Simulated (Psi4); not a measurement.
# SiHSF2 (SMILES F[SiH](F)[S]) at UMN15/cc-pVTZ (sweep point 5)

What is the vertical ionisation energy of SiHSF2 at UMN15/cc-pVTZ (sweep point 5)? Input form: a Python script.

Program for the calculation: Psi4 1.11.

4 further runs of the same task are left out: 4 set aside as unsound or not needed.

### 1 The system as given

SiHSF2: 5 atoms, total charge 0, spin state doublet. As SMILES, `F[SiH](F)[S]`. The coordinates come from a PBE0-D4/def2-TZVP relaxation.

Bond lengths: F1–Si2 1.583 Å, Si2–F3 1.583 Å, Si2–S4 2.103 Å, Si2–H5 1.474 Å. Angles: F1–Si2–F3 105.5°, F1–Si2–S4 111.8°, F3–Si2–S4 111.9°, F1–Si2–H5 110.0°, F3–Si2–H5 110.0°, S4–Si2–H5 107.6°.

### 2 The energy at UMN15/cc-pVTZ (sweep point 5)

job.py

```python
import psi4

psi4.set_memory(1600000000)
psi4.set_num_threads(1)
psi4.core.set_output_file('psi4.out', False)

molecule = psi4.geometry("""
0 2
F     -0.294700    -0.440200     1.515400
Si     0.087400     0.010000     0.046800
F      0.080600     1.592500     0.075600
S     -1.256200    -0.752800    -1.380300
H      1.432800    -0.483300    -0.298900
symmetry c1
""")

options = {'basis': 'cc-pVTZ', 'reference': 'uks', 'puream': True, 'scf_type': 'pk', 'dft_radial_points': 99, 'dft_spherical_points': 590, 'd_convergence': 1e-06, 'e_convergence': 1e-06, 'maxiter': 150}
psi4.set_options(options)

e = psi4.energy("mn15", molecule=molecule)
print('E =', round(e, 9))
```

Started as:

```bash
$ python job.py
```

psi4.out:

```text
[...]
  Running in c1 symmetry.
[...]
  Nuclear repulsion =  219.048892368938851
[...]
  Multiplicity = 2
[...]
  Nalpha       = 25
  Nbeta        = 24
[...]
    Number of basis functions: 142
[...]
   @UKS iter   1:  -887.70283288476605   -4.65238e-01   4.21219e-03 ADIIS/DIIS
[...]
   @UKS iter  10:  -887.80564498942977   -1.23848e-07   3.41913e-07 DIIS
[...]
   @S^2 Observed:                7.530813833E-01
[...]
    Orbital Energies [Eh]
    ---------------------
    Alpha Occupied:
       1A    -87.904182     2A    -65.399753     3A    -24.302627
       4A    -24.302615     5A     -7.758394     6A     -5.962542
       7A     -5.949235     8A     -5.942189     9A     -5.252281
      10A     -3.779517    11A     -3.778453    12A     -3.776755
      13A     -1.260402    14A     -1.238610    15A     -0.782781
      16A     -0.627891    17A     -0.567810    18A     -0.552532
      19A     -0.539173    20A     -0.509320    21A     -0.494219
      22A     -0.469002    23A     -0.397451    24A     -0.366661
      25A     -0.345048
    Alpha Virtual:
[...]
  @UKS Final Energy:  -887.80564498942977
   => Energetics <=
    Nuclear Repulsion Energy =            219.0488923689388514
    One-Electron Energy =               -1666.5906655178082474
    Two-Electron Energy =                 598.3282623775119191
    DFT Exchange-Correlation Energy =     -38.5921342180722391
    Empirical Dispersion Energy =           0.0000000000000000
    VV10 Nonlocal Energy =                  0.0000000000000000
    Total Energy =                       -887.8056449894297657
[...]
 Multipole Moments:
 ------------------------------------------------------------------------------------
     Multipole            Electronic (a.u.)      Nuclear  (a.u.)        Total (a.u.)
 ------------------------------------------------------------------------------------
 L = 1.  Multiply by 2.5417464519 to convert [e a0] to [Debye]
 Dipole X            :         -0.9329189            1.1465921            0.2136732
 Dipole Y            :          1.3655240           -1.5814621           -0.2159381
 Dipole Z            :          1.6844177           -1.9339232           -0.2495055
 Magnitude           :                                                    0.3931138
[...]
```

On the terminal:

```text
E = -887.805644989
```

Run time: 67 s. Hardware: 1 thread of Intel Xeon Platinum 8488C (Sapphire Rapids), shared host; peak memory 1.3 GiB.

### 3 The singlet cation

calc.py

```python
import psi4

psi4.set_memory('1600 MB')
psi4.set_num_threads(1)
psi4.set_output_file('f2hssi.out', False)

mol = psi4.geometry("""
1 1
F     -0.294700    -0.440200     1.515400
Si     0.087400     0.010000     0.046800
F      0.080600     1.592500     0.075600
S     -1.256200    -0.752800    -1.380300
H      1.432800    -0.483300    -0.298900
units angstrom
symmetry c1
""")

options = {'basis': 'cc-pVTZ', 'puream': True, 'scf_type': 'pk', 'dft_radial_points': 99, 'dft_spherical_points': 590, 'd_convergence': 1e-06, 'e_convergence': 1e-06}
psi4.set_options(options)

result = psi4.energy('MN15')
print('E =', round(result, 9))
```

Started as:

```bash
$ python calc.py
```

f2hssi.out:

```text
[...]
  Running in c1 symmetry.
[...]
  Nuclear repulsion =  219.048892368938851
[...]
  Multiplicity = 1
[...]
  Nalpha       = 24
  Nbeta        = 24
[...]
    Number of basis functions: 142
[...]
   @RKS iter   1:  -887.24579443935693   -8.19912e-03   4.17363e-03 DIIS/ADIIS
[...]
   @RKS iter  11:  -887.36182416528550   -9.24023e-08   6.56537e-07 DIIS
[...]
    Orbital Energies [Eh]
    ---------------------
    Doubly Occupied:
       1A    -88.260402     2A    -65.640519     3A    -24.508743
       4A    -24.508709     5A     -8.108089     6A     -6.323357
       7A     -6.294243     8A     -6.286571     9A     -5.493294
      10A     -4.020945    11A     -4.019062    12A     -4.017625
      13A     -1.462713    14A     -1.440152    15A     -1.072649
      16A     -0.841590    17A     -0.766603    18A     -0.760368
      19A     -0.752082    20A     -0.709239    21A     -0.701585
      22A     -0.692865    23A     -0.648673    24A     -0.628569
[...]
  @RKS Final Energy:  -887.36182416528550
   => Energetics <=
    Nuclear Repulsion Energy =            219.0488923689388514
    One-Electron Energy =               -1654.0044642728182680
    Two-Electron Energy =                 585.9838261958964267
    DFT Exchange-Correlation Energy =     -38.3900784573024367
    Empirical Dispersion Energy =           0.0000000000000000
    VV10 Nonlocal Energy =                  0.0000000000000000
    Total Energy =                       -887.3618241652854977
[...]
 Multipole Moments:
 ------------------------------------------------------------------------------------
     Multipole            Electronic (a.u.)      Nuclear  (a.u.)        Total (a.u.)
 ------------------------------------------------------------------------------------
 L = 1.  Multiply by 2.5417464519 to convert [e a0] to [Debye]
 Dipole X            :         -1.3615628            1.1465921           -0.2149707
 Dipole Y            :          0.4786562           -1.5814621           -1.1028059
 Dipole Z            :          0.3206793           -1.9339232           -1.6132439
 Magnitude           :                                                    1.9659474
[...]
```

On the terminal:

```text
E = -887.361824165
```

Wall time 56 s (1 thread of Intel Xeon Platinum 8488C (Sapphire Rapids), shared host); peak memory 1.3 GiB.

### 4 Summary of results

At UMN15/cc-pVTZ (sweep point 5):

| quantity | value |
| --- | --- |
| doublet SiHSF2: total energy | -887.80564 Eh |
| doublet SiHSF2: dipole moment | 1.00 D |
| doublet SiHSF2: HOMO energy (highest over α and β) | -8.93 eV |
| doublet SiHSF2: LUMO energy (lowest over α and β) | -4.60 eV |
| doublet SiHSF2: ⟨S²⟩ | 0.753 |
| singlet cation: total energy | -887.36182 Eh |
| singlet cation: HOMO energy | -17.10 eV |
| singlet cation: LUMO energy | -13.96 eV |
| singlet cation: HOMO–LUMO gap | 3.15 eV |
| vertical ionisation energy (to the singlet cation) | 12.077 eV |

What this shows: Removing an electron at fixed nuclei costs 12.08 eV (279 kcal/mol). Only the singlet of the ionised species was computed; a triplet could lie lower.
